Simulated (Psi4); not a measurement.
# AlF2I (SMILES [F][Al]([F])[I]): revPBE/def2-SVPD (core potential)

What is the vertical singlet–triplet gap of AlF2I at revPBE/def2-SVPD (core potential)? 

Program for the calculation: Psi4 1.11.

## Step 1: The system as given

The species is AlF2I (4 atoms), typed as a singlet with charge 0. SMILES: `[F][Al]([F])[I]`. The shape is that of a PBE0-D4/def2-TZVP optimisation.

Bond lengths: F1–Al2 1.633 Å, Al2–F3 1.633 Å, Al2–I4 2.429 Å. Angles: F1–Al2–F3 118.5°, F1–Al2–I4 120.8°, F3–Al2–I4 120.8°.

## Step 2: A single-point energy at revPBE/def2-SVPD (core potential)

File run_ase.py:

```python
import numpy as np
from ase.calculators.psi4 import Psi4
from ase import Atoms

atoms = Atoms(['F', 'Al', 'F', 'I'], positions=[
    [1.129300, 0.622700, 1.165200],
    [0.143500, -0.114200, 0.091500],
    [0.299600, -1.724600, -0.131700],
    [-1.516900, 1.155900, -1.145300],
])
calc = Psi4(atoms=atoms, method='revpbe', basis='def2-SVPD', memory='1600MB', num_threads=1, charge=0, multiplicity=1, label='calc')
calc.psi4.set_options({'puream': True, 'e_convergence': 1e-09, 'd_convergence': 1e-08, 'scf_type': 'pk', 'dft_radial_points': 99, 'dft_spherical_points': 590})
atoms.calc = calc

print(f'energy: {atoms.get_potential_energy():.6f} eV')
```

Started as:

```sh
$ python run_ase.py
```

calc.dat:

```text
=> Loading Basis Set <=

    Name: DEF2-SVPD
    Role: ORBITAL
    Keyword: BASIS

    !!!  WARNING: ECP capability is in beta. Please check occupations closely.  !!!

         ---------------------------------------------------------
                                   SCF
                              RKS Reference
                        1 Threads,   1525 MiB Core
         ---------------------------------------------------------

  ==> Geometry <==

    Molecular point group: c1
    Full point group: C1

    Geometry (in Angstrom), charge = 0, multiplicity = 1:

       Center              X                  Y                   Z               Mass
    ------------   -----------------  -----------------  -----------------  -----------------
         F            1.970869490678    -0.016613352797     1.807467157147    18.998403162730
         AL           0.985069490678    -0.753513352797     0.733767157147    26.981538530000
         F            1.141169490678    -2.363913352797     0.510567157147    18.998403162730
         I           -0.675330509322     0.516586647203    -0.503032842853   126.904471900000

  Running in c1 symmetry.

[... 130 lines left out ...]
                        Total Energy        Delta E     RMS |[F,P]|
[... 2 lines left out ...]
   @RKS iter   1:  -739.15914653286018   -1.75113e+00   9.94500e-03 DIIS/ADIIS
[... 1 line left out ...]
   @RKS iter   3:  -739.69154745571177   -1.35679e+00   2.05003e-03 DIIS/ADIIS
[... 1 line left out ...]
   @RKS iter   5:  -739.72159825945903   -7.55652e-03   1.36416e-04 DIIS/ADIIS
[... 1 line left out ...]
   @RKS iter   7:  -739.72175662444317   -3.78739e-05   1.71580e-05 DIIS
[... 1 line left out ...]
   @RKS iter   9:  -739.72175950164274   -3.03797e-08   2.28708e-06 DIIS
[... 1 line left out ...]
   @RKS iter  11:  -739.72175952208158   -1.13459e-10   2.76300e-08 DIIS
[... 1 line left out ...]
  Energy and wave function converged.
[... 20 lines left out ...]
      29A     -0.089643    30A     -0.059389    31A      0.003507
      32A      0.005622    33A      0.012185    34A      0.023128
      35A      0.025804    36A      0.042459    37A      0.054284
[... 22 lines of this table left out ...]
     104A     19.296922   105A     56.185635

    Final Occupation by Irrep:
              A
    DOCC [    28 ]
    NA   [    28 ]
    NB   [    28 ]

  @RKS Final Energy:  -739.72175952208659

   => Energetics <=

    Nuclear Repulsion Energy =            228.9096726592634354
    One-Electron Energy =               -1589.8401558371533611
    Two-Electron Energy =                 683.0150909419487562
    DFT Exchange-Correlation Energy =     -61.8063672861453028
    Empirical Dispersion Energy =           0.0000000000000000
    VV10 Nonlocal Energy =                  0.0000000000000000
    Total Energy =                       -739.7217595220865860

Computation Completed

Properties will be evaluated at   0.000000,   0.000000,   0.000000 [a0]

Properties computed using the SCF density matrix

 Multipole Moments:

 ------------------------------------------------------------------------------------
     Multipole            Electronic (a.u.)      Nuclear  (a.u.)        Total (a.u.)
 ------------------------------------------------------------------------------------

 L = 1.  Multiply by 2.5417464519 to convert [e a0] to [Debye]
 Dipole X            :        -45.5553405           45.2230198           -0.3323207
 Dipole Y            :         34.8470419          -34.5928498            0.2541922
 Dipole Z            :        -33.9327227           33.6852390           -0.2474837
 Magnitude           :                                                    0.4861059

 ------------------------------------------------------------------------------------

	total time  =         29 seconds =       0.48 minutes
```

Standard output:

```text
energy: -20128.854349 eV
```

It took 33 s on 1 thread of Intel Xeon at 2.50GHz (Skylake/Cascade Lake), shared host; peak memory 0.65 GiB.

## Step 3: The triplet: energy and gradient at U-revPBE/def2-SVPD (core potential)

File alf2i.xyz:

```xyz
4
AlF2I
F      1.129300     0.622700     1.165200
Al     0.143500    -0.114200     0.091500
F      0.299600    -1.724600    -0.131700
I     -1.516900     1.155900    -1.145300
```

File run.py:

```python
import psi4

psi4.set_memory(1600000000)
psi4.set_num_threads(1)
psi4.set_output_file('alf2i.out', False)

with open('alf2i.xyz') as f:
    atoms = ''.join(f.readlines()[2:])
mol = psi4.geometry('0 3\n' + atoms + 'symmetry c1')

options = {'basis': 'def2-SVPD', 'reference': 'uks', 'puream': True, 'e_convergence': 1e-09, 'd_convergence': 1e-08, 'scf_type': 'pk', 'dft_radial_points': 99, 'dft_spherical_points': 590, 'maxiter': 200}
psi4.set_options(options)

e_tot, wfn = psi4.gradient("REVPBE", molecule=mol, return_wfn=True)
psi4.oeprop(wfn, "QUADRUPOLE", "LOWDIN_CHARGES", "DIPOLE")
print('gradient / Eh bohr^-1')
print(e_tot.np.round(6))
print(f'energy = {wfn.energy():.10f} Eh')
```

Started as:

```sh
$ python run.py
```

alf2i.out, cut to the lines that bear on the results:

```text
[...]
    !!!  WARNING: ECP capability is in beta. Please check occupations closely.  !!!
[...]
  Running in c1 symmetry.
[...]
   @UKS iter   1:  -738.74777445714085   -1.33976e+00   9.35305e-03 ADIIS/DIIS
[...]
   @UKS iter  17:  -739.53392794945955   -1.95541e-11   3.39045e-08 DIIS
[...]
   @S^2 Expected:                2.000000000E+00
[...]
 Multipole Moments:
 ------------------------------------------------------------------------------------
     Multipole            Electronic (a.u.)      Nuclear  (a.u.)        Total (a.u.)
 ------------------------------------------------------------------------------------
 L = 1.  Multiply by 2.5417464519 to convert [e a0] to [Debye]
 Dipole X            :        -46.3921899           45.2230198           -1.1691701
 Dipole Y            :         35.4872081          -34.5928498            0.8943583
 Dipole Z            :        -34.5562048           33.6852390           -0.8709658
 Magnitude           :                                                    1.7103850
 L = 2.  Multiply by 1.3450342976 to convert [e a0^2] to [Debye ang]
 Quadrupole XX       :       -293.0656697          252.4594147          -40.6062550
 Quadrupole XY       :        155.6064588         -153.3572515            2.2492074
[...]
```

Standard output:

```text
gradient / Eh bohr^-1
[[-0.030058 -0.028305 -0.034064]
 [-0.025235  0.01929  -0.018811]
 [-0.001513  0.052468  0.010558]
 [ 0.056752 -0.043412  0.042276]]
energy = -739.5339279495 Eh
```

Run time: 91 s. Hardware: 1 thread of Intel Xeon at 2.50GHz (Skylake/Cascade Lake), shared host; peak memory 0.63 GiB.

## Step 4: Results

Level: revPBE/def2-SVPD (core potential).

```
                                        quantity          value
                           singlet: total energy  -739.72176 Eh
                          singlet: dipole moment         1.24 D
                            singlet: HOMO energy       -7.19 eV
                            singlet: LUMO energy       -2.44 eV
                          singlet: HOMO–LUMO gap        4.75 eV
                           triplet: total energy  -739.53393 Eh
                          triplet: dipole moment         4.35 D
     triplet: HOMO energy (highest over α and β)       -2.97 eV
                                   triplet: ⟨S²⟩          2.003
               triplet: largest force on an atom     4.269 eV/Å
vertical energy of the triplet above the singlet       5.111 eV
```

**Reading.** At this shape the triplet lies 5.11 eV (118 kcal/mol) above the singlet.
